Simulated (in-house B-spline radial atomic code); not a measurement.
# Bh: excited configurations

How much energy does it take to promote electrons of Bh to other shells? Each configuration is solved by itself and compared with the reference.

Method: scalar-relativistic (spin-free one-electron X2C) LDA (Slater, VWN5), spin-polarised, spherical fractional occupations, Fermi nucleus, basis-set limit. Code: in-house B-spline radial atomic code version 1.

## (1) Starting point

| Property | Result |
| --- | --- |
| element | bohrium (Z = 107) |
| charge | 0 |
| electrons | 107 |
| configuration | [Rn] 5f14 6d5 7s2 |
| Hamiltonian | scalar-relativistic (X2C) |
| nucleus | Fermi, rms radius 5.973 fm |

Outer shells as boxes (Hund's rule):

[Rn] 5f14 6d5 7s2
```
[Rn] core
5f [↑↓][↑↓][↑↓][↑↓][↑↓][↑↓][↑↓]
6d [↑ ][↑ ][↑ ][↑ ][↑ ]
7s [↑↓]
```

Where spins are not typed, each open shell is filled with up spins first.

## (2) The base configuration

Settings, as recorded:

```ini
Z = 107
electrons = 107.0
configuration = [Rn] 5f14 6d5 7s2
hamiltonian = x2c
method = lda,vwn
spin_polarised = True
nucleus = fermi
rms_radius = 5.973322202599964
mass_number = 270
atomic_mass = 270.133366
speed_of_light = 137.035999084
```

Main fields of the result record, rounded:

```text
status: converged
scf [iteration, energy, orbital gradient]:
  - [1, -41535.234731, 2.73]
  - [2, -41538.2031374, 0.385]
  - [3, -41540.2797138, 0.0977]
  - [4, -41540.5081216, 0.0485]
  - [5, -41540.4841341, 0.0316]
  - [6, -41540.5136185, 0.0198]
  - [7, -41540.5287592, 0.00167]
  - [8, -41540.5288847, 0.000198]
  - [9, -41540.528887, 3.71e-05]
  - [10, -41540.5288871, 1.5e-06]
  - [11, -41540.5288871, 2.29e-07]
energy [hartree]: {"total": -41540.5288871, "kinetic": 56547.4698434, "nuclear": -112600.930387, "coulomb": 15143.32201, "xc": -630.390353556}
orbitals [hartree, bohr; first row names the columns]:
  - ["name", "occ", "eps", "<r>", "<r^2>", "<1/r>", "r_max"]
  - ["1s up", 1.0, -6200.33, 0.0096649, 0.00014028, 203.85, 0.0048006]
  - ["1s down", 1.0, -6200.33, 0.0096649, 0.00014028, 203.85, 0.0048006]
  - ["2s up", 1.0, -1233.3006, 0.043651, 0.0023387, 50.358, 0.037241]
  - ["2s down", 1.0, -1233.2966, 0.043651, 0.0023386, 50.358, 0.037241]
  - ["2p up", 3.0, -970.63946, 0.042984, 0.0022925, 30.687, 0.032731]
  - ["2p down", 3.0, -970.63585, 0.042984, 0.0022925, 30.687, 0.032731]
  - ["3s up", 1.0, -326.0702, 0.11572, 0.015515, 17.099, 0.10793]
  - ["3s down", 1.0, -326.06851, 0.11572, 0.015515, 17.099, 0.10793]
  - ["3p up", 3.0, -255.22473, 0.12299, 0.017697, 12.004, 0.11377]
  - ["3p down", 3.0, -255.22302, 0.12299, 0.017697, 12.004, 0.11377]
  - ["3d up", 5.0, -202.13196, 0.11446, 0.015312, 10.465, 0.094462]
  - ["3d down", 5.0, -202.1292, 0.11446, 0.015312, 10.465, 0.094462]
  - ["4s up", 1.0, -90.432839, 0.24889, 0.070174, 7.0883, 0.2394]
  - ["4s down", 1.0, -90.429601, 0.24889, 0.070174, 7.0883, 0.2394]
  - ["4p up", 3.0, -67.306415, 0.27368, 0.08526, 5.3663, 0.26195]
  - ["4p down", 3.0, -67.30325, 0.27368, 0.085259, 5.3663, 0.26195]
  - ["4d up", 5.0, -47.396003, 0.28485, 0.093332, 4.6838, 0.26639]
  - ["4d down", 5.0, -47.39237, 0.28485, 0.093328, 4.6838, 0.26639]
  - ["5s up", 1.0, -22.171309, 0.49711, 0.27671, 3.186, 0.48024]
  - ["5s down", 1.0, -22.164319, 0.49712, 0.27672, 3.186, 0.48024]
  - ["5p up", 3.0, -14.506198, 0.56598, 0.35995, 2.4958, 0.54035]
  - ["5p down", 3.0, -14.499584, 0.56596, 0.35991, 2.4957, 0.54037]
  - ["4f up", 7.0, -29.062372, 0.27241, 0.085762, 4.3085, 0.22517]
  - ["4f down", 7.0, -29.058993, 0.2724, 0.085756, 4.3086, 0.22517]
  - ["5d up", 5.0, -7.4984282, 0.65021, 0.47981, 2.0711, 0.60158]
  - ["5d down", 5.0, -7.490904, 0.64986, 0.47917, 2.0718, 0.6016]
  - ["6s up", 1.0, -3.5667835, 1.0581, 1.2496, 1.3321, 0.97908]
  - ["6s down", 1.0, -3.5296873, 1.0527, 1.2365, 1.3406, 0.97677]
  - ["6p up", 3.0, -1.667819, 1.3269, 1.9793, 0.99088, 1.1841]
  - ["6p down", 3.0, -1.6020309, 1.3157, 1.9467, 1.0015, 1.1771]
  - ["5f up", 7.0, -1.3185139, 0.83556, 0.82633, 1.5697, 0.6882]
  - ["5f down", 7.0, -1.2995033, 0.82956, 0.81231, 1.5781, 0.68755]
  - ["6d up", 5.0, -0.19883982, 2.1823, 5.6522, 0.59444, 1.6745]
  - ["7s up", 1.0, -0.29818306, 2.8372, 9.1097, 0.45139, 2.423]
  - ["7s down", 1.0, -0.22875183, 3.0036, 10.306, 0.42585, 2.4889]
sum_r [bohr^k]: {"-1": 1133.532, "1": 60.61738, "2": 84.01417}
```

Wall time 0.25 s (1 thread, shared host).

## (3) [Xe] 4f14 5d9 5f14 6s2 6p6 6d6 7s2

Settings: those of step 2 with these lines changed.

```diff
@@ -2,3 +2,3 @@
 electrons = 107.0
-configuration = [Rn] 5f14 6d5 7s2
+configuration = [Xe] 4f14 5d9 5f14 6s2 6p6 6d6 7s2
 hamiltonian = x2c
```

Results of the run:

```text
status: converged
scf [iteration, energy, orbital gradient]:
  - [1, -41528.1608583, 2.73]
  - [2, -41532.2382928, 0.347]
  - [3, -41532.9618135, 0.107]
  - [4, -41533.0204893, 0.0466]
  - [5, -41533.0186846, 0.0163]
  - [6, -41533.0197864, 0.0123]
  - [7, -41533.0269595, 0.00151]
  - [8, -41533.0270572, 0.000105]
  - [9, -41533.0270578, 2.49e-05]
  - [10, -41533.0270578, 1.07e-06]
energy [hartree]: {"total": -41533.0270578, "kinetic": 56540.5863799, "nuclear": -112550.758633, "coulomb": 15106.7729233, "xc": -629.627728043}
orbitals [hartree, bohr; first row names the columns]:
  - ["name", "occ", "eps", "<r>"]
  - ["1s up", 1.0, -6200.8089, 0.0096649]
  - ["1s down", 1.0, -6200.8084, 0.0096649]
  - ["2s up", 1.0, -1233.7868, 0.043651]
  - ["2s down", 1.0, -1233.7714, 0.043651]
  - ["2p up", 3.0, -971.1257, 0.042984]
  - ["2p down", 3.0, -971.11157, 0.042984]
  - ["3s up", 1.0, -326.50838, 0.11572]
  - ["3s down", 1.0, -326.49968, 0.11572]
  - ["3p up", 3.0, -255.6612, 0.12298]
  - ["3p down", 3.0, -255.65227, 0.12298]
  - ["3d up", 5.0, -202.57465, 0.11446]
  - ["3d down", 5.0, -202.56212, 0.11446]
  - ["4s up", 1.0, -90.853568, 0.24887]
  - ["4s down", 1.0, -90.839032, 0.24887]
  - ["4p up", 3.0, -67.723777, 0.27365]
  - ["4p down", 3.0, -67.709722, 0.27364]
  - ["4d up", 5.0, -47.812905, 0.28479]
  - ["4d down", 5.0, -47.796918, 0.28477]
  - ["5s up", 1.0, -22.554942, 0.49654]
  - ["5s down", 1.0, -22.513808, 0.49646]
  - ["5p up", 3.0, -14.868921, 0.56463]
  - ["5p down", 3.0, -14.82513, 0.56464]
  - ["4f up", 7.0, -29.477161, 0.27233]
  - ["4f down", 7.0, -29.461481, 0.27229]
  - ["5d up", 5.0, -7.829499, 0.6466]
  - ["5d down", 4.0, -7.7865794, 0.64667]
  - ["5f up", 7.0, -1.582777, 0.81458]
  - ["5f down", 7.0, -1.53908, 0.8128]
  - ["6s up", 1.0, -3.7408833, 1.045]
  - ["6s down", 1.0, -3.6955733, 1.0422]
  - ["6p up", 3.0, -1.7773039, 1.3006]
  - ["6p down", 3.0, -1.7157002, 1.2948]
  - ["6d up", 5.0, -0.22848675, 2.0726]
  - ["6d down", 1.0, -0.15929535, 2.1565]
  - ["7s up", 1.0, -0.30358213, 2.7814]
  - ["7s down", 1.0, -0.25060661, 2.9064]
sum_r [bohr^k]: {"-1": 1133.066, "1": 60.9506, "2": 84.09226}
energy_minus_base [hartree]: 7.50182925
```

It took 0.23 s on 1 thread, shared host.

energy_minus_base is the energy less that of the reference run.

## (4) Configuration [Rn] 5f13 6d6 7s2

Settings: those of step 3 with these lines changed.

```diff
@@ -2,3 +2,3 @@
 electrons = 107.0
-configuration = [Xe] 4f14 5d9 5f14 6s2 6p6 6d6 7s2
+configuration = [Rn] 5f13 6d6 7s2
 hamiltonian = x2c
```

Results of the run:

```text
status: converged
scf [iteration, energy, orbital gradient]:
  - [1, -41534.2983331, 2.73]
  - [2, -41538.2311647, 0.353]
  - [3, -41539.182995, 0.104]
  - [4, -41539.2581583, 0.0465]
  - [5, -41539.2545766, 0.0185]
  - [6, -41539.2571159, 0.0135]
  - [7, -41539.2657586, 0.00149]
  - [8, -41539.2658605, 0.000127]
  - [9, -41539.2658615, 2.64e-05]
  - [10, -41539.2658615, 1.16e-06]
  - [11, -41539.2658615, 1.1e-07]
energy [hartree]: {"total": -41539.2658615, "kinetic": 56547.3398119, "nuclear": -112573.620395, "coulomb": 15116.9020721, "xc": -629.887350781}
orbitals [hartree, bohr; first row names the columns]:
  - ["name", "occ", "eps", "<r>"]
  - ["1s up", 1.0, -6200.5909, 0.0096649]
  - ["1s down", 1.0, -6200.5909, 0.0096649]
  - ["2s up", 1.0, -1233.5782, 0.043652]
  - ["2s down", 1.0, -1233.5739, 0.043652]
  - ["2p up", 3.0, -970.91669, 0.042985]
  - ["2p down", 3.0, -970.91272, 0.042985]
  - ["3s up", 1.0, -326.37569, 0.11573]
  - ["3s down", 1.0, -326.36603, 0.11573]
  - ["3p up", 3.0, -255.53068, 0.12299]
  - ["3p down", 3.0, -255.52047, 0.12299]
  - ["3d up", 5.0, -202.43636, 0.11447]
  - ["3d down", 5.0, -202.42655, 0.11446]
  - ["4s up", 1.0, -90.730913, 0.24888]
  - ["4s down", 1.0, -90.721961, 0.24888]
  - ["4p up", 3.0, -67.602547, 0.27367]
  - ["4p down", 3.0, -67.594084, 0.27366]
  - ["4d up", 5.0, -47.691825, 0.28484]
  - ["4d down", 5.0, -47.682357, 0.28482]
  - ["5s up", 1.0, -22.461174, 0.49689]
  - ["5s down", 1.0, -22.432751, 0.49679]
  - ["5p up", 3.0, -14.787686, 0.56532]
  - ["5p down", 3.0, -14.755643, 0.5652]
  - ["4f up", 7.0, -29.362659, 0.27237]
  - ["4f down", 7.0, -29.351173, 0.27235]
  - ["5d up", 5.0, -7.7635471, 0.6481]
  - ["5d down", 5.0, -7.7289163, 0.64779]
  - ["6s up", 1.0, -3.7266997, 1.0474]
  - ["6s down", 1.0, -3.6749559, 1.0444]
  - ["6p up", 3.0, -1.772506, 1.3034]
  - ["6p down", 3.0, -1.7048828, 1.2983]
  - ["5f up", 7.0, -1.5407837, 0.81991]
  - ["5f down", 6.0, -1.4988891, 0.81693]
  - ["6d up", 5.0, -0.22892931, 2.0756]
  - ["6d down", 1.0, -0.15747215, 2.1668]
  - ["7s up", 1.0, -0.30362857, 2.7835]
  - ["7s down", 1.0, -0.25019117, 2.9111]
sum_r [bohr^k]: {"-1": 1133.278, "1": 60.92149, "2": 84.17339}
energy_minus_base [hartree]: 1.26302556
```

Wall time 0.25 s (1 thread, shared host).

## (5) [Rn] 5f14 6d4 7s2 8p1

Settings: those of step 4 with these lines changed.

```diff
@@ -2,3 +2,3 @@
 electrons = 107.0
-configuration = [Rn] 5f13 6d6 7s2
+configuration = [Rn] 5f14 6d4 7s2 8p1
 hamiltonian = x2c
```

Results of the run:

```text
status: converged
scf [iteration, energy, orbital gradient]:
  - [1, -41535.0361963, 2.73]
  - [2, -41538.5776249, 0.377]
  - [3, -41540.1297691, 0.101]
  - [4, -41540.2370192, 0.0469]
  - [5, -41540.2351067, 0.0191]
  - [6, -41540.239317, 0.0129]
  - [7, -41540.2445705, 0.00148]
  - [8, -41540.2446346, 8.58e-05]
  - [9, -41540.2446349, 1.13e-05]
  - [10, -41540.2446349, 7.73e-07]
energy [hartree]: {"total": -41540.2446349, "kinetic": 56547.4888408, "nuclear": -112573.827138, "coulomb": 15116.1797945, "xc": -630.086132374}
orbitals [hartree, bohr; first row names the columns]:
  - ["name", "occ", "eps", "<r>"]
  - ["1s up", 1.0, -6200.5859, 0.0096649]
  - ["1s down", 1.0, -6200.586, 0.0096649]
  - ["2s up", 1.0, -1233.5586, 0.043651]
  - ["2s down", 1.0, -1233.555, 0.043651]
  - ["2p up", 3.0, -970.89749, 0.042984]
  - ["2p down", 3.0, -970.89421, 0.042984]
  - ["3s up", 1.0, -326.32766, 0.11572]
  - ["3s down", 1.0, -326.3261, 0.11572]
  - ["3p up", 3.0, -255.48216, 0.12299]
  - ["3p down", 3.0, -255.48058, 0.12299]
  - ["3d up", 5.0, -202.38955, 0.11446]
  - ["3d down", 5.0, -202.38703, 0.11446]
  - ["4s up", 1.0, -90.690004, 0.24889]
  - ["4s down", 1.0, -90.687046, 0.24889]
  - ["4p up", 3.0, -67.56357, 0.27368]
  - ["4p down", 3.0, -67.560678, 0.27368]
  - ["4d up", 5.0, -47.65317, 0.28485]
  - ["4d down", 5.0, -47.649853, 0.28485]
  - ["5s up", 1.0, -22.428177, 0.49711]
  - ["5s down", 1.0, -22.421791, 0.49711]
  - ["5p up", 3.0, -14.763112, 0.56598]
  - ["5p down", 3.0, -14.757059, 0.56597]
  - ["4f up", 7.0, -29.319484, 0.27241]
  - ["4f down", 7.0, -29.316394, 0.2724]
  - ["5d up", 5.0, -7.7554446, 0.6502]
  - ["5d down", 5.0, -7.7485459, 0.64988]
  - ["6s up", 1.0, -3.8215753, 1.057]
  - ["6s down", 1.0, -3.7880726, 1.0523]
  - ["6p up", 3.0, -1.9157388, 1.3209]
  - ["6p down", 3.0, -1.8572016, 1.3116]
  - ["5f up", 7.0, -1.5744136, 0.83428]
  - ["5f down", 7.0, -1.5572451, 0.82908]
  - ["6d up", 4.0, -0.4125359, 2.0413]
  - ["7s up", 1.0, -0.47921351, 2.6699]
  - ["7s down", 1.0, -0.4165968, 2.7604]
  - ["8p up", 1.0, -0.040679464, 10.936]
sum_r [bohr^k]: {"-1": 1133.28, "1": 68.35247, "2": 203.8338}
energy_minus_base [hartree]: 0.284252184
```

It took 0.51 s on 1 thread, shared host.

## (6) Run with [Rn] 5f14 6d4 7s2 8s1

Settings: those of step 5 with these lines changed.

```diff
@@ -2,3 +2,3 @@
 electrons = 107.0
-configuration = [Rn] 5f14 6d4 7s2 8p1
+configuration = [Rn] 5f14 6d4 7s2 8s1
 hamiltonian = x2c
```

Results of the run:

```text
status: converged
scf [iteration, energy, orbital gradient]:
  - [1, -41535.0725857, 2.73]
  - [2, -41538.6079931, 0.377]
  - [3, -41540.1647721, 0.101]
  - [4, -41540.2735608, 0.0469]
  - [5, -41540.2712415, 0.0193]
  - [6, -41540.2757179, 0.0132]
  - [7, -41540.281303, 0.00147]
  - [8, -41540.281368, 9.05e-05]
  - [9, -41540.2813683, 1.23e-05]
  - [10, -41540.2813683, 3.83e-07]
energy [hartree]: {"total": -41540.2813683, "kinetic": 56547.570785, "nuclear": -112578.047298, "coulomb": 15120.3031583, "xc": -630.108013793}
orbitals [hartree, bohr; first row names the columns]:
  - ["name", "occ", "eps", "<r>"]
  - ["1s up", 1.0, -6200.547, 0.0096649]
  - ["1s down", 1.0, -6200.547, 0.0096649]
  - ["2s up", 1.0, -1233.5198, 0.043651]
  - ["2s down", 1.0, -1233.5162, 0.043651]
  - ["2p up", 3.0, -970.85874, 0.042984]
  - ["2p down", 3.0, -970.85545, 0.042984]
  - ["3s up", 1.0, -326.28889, 0.11572]
  - ["3s down", 1.0, -326.28733, 0.11572]
  - ["3p up", 3.0, -255.4434, 0.12299]
  - ["3p down", 3.0, -255.44181, 0.12299]
  - ["3d up", 5.0, -202.3508, 0.11446]
  - ["3d down", 5.0, -202.34827, 0.11446]
  - ["4s up", 1.0, -90.651238, 0.24889]
  - ["4s down", 1.0, -90.648268, 0.24889]
  - ["4p up", 3.0, -67.524807, 0.27368]
  - ["4p down", 3.0, -67.5219, 0.27368]
  - ["4d up", 5.0, -47.614409, 0.28485]
  - ["4d down", 5.0, -47.611077, 0.28485]
  - ["5s up", 1.0, -22.389427, 0.49711]
  - ["5s down", 1.0, -22.383029, 0.49712]
  - ["5p up", 3.0, -14.724374, 0.56598]
  - ["5p down", 3.0, -14.718299, 0.56597]
  - ["4f up", 7.0, -29.280722, 0.27241]
  - ["4f down", 7.0, -29.277617, 0.2724]
  - ["5d up", 5.0, -7.716727, 0.6502]
  - ["5d down", 5.0, -7.7097942, 0.64989]
  - ["6s up", 1.0, -3.7828907, 1.057]
  - ["6s down", 1.0, -3.7493892, 1.0523]
  - ["6p up", 3.0, -1.8771124, 1.3209]
  - ["6p down", 3.0, -1.8184871, 1.3116]
  - ["5f up", 7.0, -1.535719, 0.83429]
  - ["5f down", 7.0, -1.5185171, 0.82908]
  - ["6d up", 4.0, -0.37438577, 2.0477]
  - ["7s up", 1.0, -0.44193623, 2.6863]
  - ["7s down", 1.0, -0.37902749, 2.7765]
  - ["8s up", 1.0, -0.063319481, 7.6921]
sum_r [bohr^k]: {"-1": 1133.319, "1": 65.16745, "2": 138.4643}
energy_minus_base [hartree]: 0.247518768
```

Run time: 0.23 s. Hardware: 1 thread, shared host.

## (7) [Xe] 4f14 5d9 5f14 6s2 6p6 6d5 7s2 8p1

Settings: those of step 6 with these lines changed.

```diff
@@ -2,3 +2,3 @@
 electrons = 107.0
-configuration = [Rn] 5f14 6d4 7s2 8s1
+configuration = [Xe] 4f14 5d9 5f14 6s2 6p6 6d5 7s2 8p1
 hamiltonian = x2c
```

Results of the run:

```text
status: converged
scf [iteration, energy, orbital gradient]:
  - [1, -41527.8924727, 2.73]
  - [2, -41532.1675671, 0.342]
  - [3, -41532.7446456, 0.11]
  - [4, -41532.7818081, 0.0455]
  - [5, -41532.784507, 0.0117]
  - [6, -41532.7849304, 0.00469]
  - [7, -41532.7855906, 0.00134]
  - [8, -41532.7856451, 8.41e-05]
  - [9, -41532.7856454, 1.05e-05]
  - [10, -41532.7856454, 7.32e-07]
energy [hartree]: {"total": -41532.7856454, "kinetic": 56540.6628316, "nuclear": -112523.54037, "coulomb": 15079.4923173, "xc": -629.400424241}
orbitals [hartree, bohr; first row names the columns]:
  - ["name", "occ", "eps", "<r>"]
  - ["1s up", 1.0, -6201.0659, 0.0096649]
  - ["1s down", 1.0, -6201.0654, 0.0096649]
  - ["2s up", 1.0, -1234.0467, 0.043651]
  - ["2s down", 1.0, -1234.0299, 0.043651]
  - ["2p up", 3.0, -971.38563, 0.042984]
  - ["2p down", 3.0, -971.37022, 0.042984]
  - ["3s up", 1.0, -326.76738, 0.11572]
  - ["3s down", 1.0, -326.75803, 0.11572]
  - ["3p up", 3.0, -255.92018, 0.12298]
  - ["3p down", 3.0, -255.9106, 0.12298]
  - ["3d up", 5.0, -202.83401, 0.11445]
  - ["3d down", 5.0, -202.82048, 0.11446]
  - ["4s up", 1.0, -91.112677, 0.24887]
  - ["4s down", 1.0, -91.096967, 0.24887]
  - ["4p up", 3.0, -67.982871, 0.27365]
  - ["4p down", 3.0, -67.967666, 0.27364]
  - ["4d up", 5.0, -48.07212, 0.28479]
  - ["4d down", 5.0, -48.054816, 0.28477]
  - ["5s up", 1.0, -22.814716, 0.49654]
  - ["5s down", 1.0, -22.771025, 0.49646]
  - ["5p up", 3.0, -15.128697, 0.56464]
  - ["5p down", 3.0, -15.082466, 0.56464]
  - ["4f up", 7.0, -29.736265, 0.27233]
  - ["4f down", 7.0, -29.719346, 0.27229]
  - ["5d up", 5.0, -8.0895806, 0.64666]
  - ["5d down", 4.0, -8.0438964, 0.64662]
  - ["5f up", 7.0, -1.8439233, 0.81455]
  - ["5f down", 7.0, -1.7941364, 0.81132]
  - ["6s up", 1.0, -4.0043949, 1.0449]
  - ["6s down", 1.0, -3.9468219, 1.0406]
  - ["6p up", 3.0, -2.0390494, 1.2968]
  - ["6p down", 3.0, -1.9571156, 1.2886]
  - ["6d up", 5.0, -0.46213974, 1.9541]
  - ["7s up", 1.0, -0.49958796, 2.6089]
  - ["7s down", 1.0, -0.42425366, 2.7187]
  - ["8p up", 1.0, -0.041058902, 10.8]
sum_r [bohr^k]: {"-1": 1132.813, "1": 68.59957, "2": 201.1508}
energy_minus_base [hartree]: 7.74324167
```

It took 0.51 s on 1 thread, shared host.

## (8) All configurations in order

| net move | configuration | 2|M_S|+1 | energy above the reference (eV) | largest <r> (bohr) |
| --- | --- | --- | --- | --- |
| 6d → 8s | [Rn] 5f14 6d4 7s2 8s1 | 6 | 6.735 | 7.69 |
| 6d → 8p | [Rn] 5f14 6d4 7s2 8p1 | 6 | 7.735 | 10.9 |
| 5f → 6d | [Rn] 5f13 6d6 7s2 | 6 | 34.369 | 2.91 |
| 5d → 6d | [Xe] 4f14 5d9 5f14 6s2 6p6 6d6 7s2 | 6 | 204.14 | 2.91 |
| 5d → 8p | [Xe] 4f14 5d9 5f14 6s2 6p6 6d5 7s2 8p1 | 8 | 210.70 | 10.8 |

The energies run from 6.735 eV (6d → 8s) to 210.70 eV (5d → 8p). 3 of them lie more than 60 % above minus the reference's highest level (5.411 eV), in the range where a state can decay by emitting an electron. The reference has 2|M_S|+1 = 6; 1 of the configurations differ from it in spin. These are spherical averages at the typed spins, not spectroscopic levels.
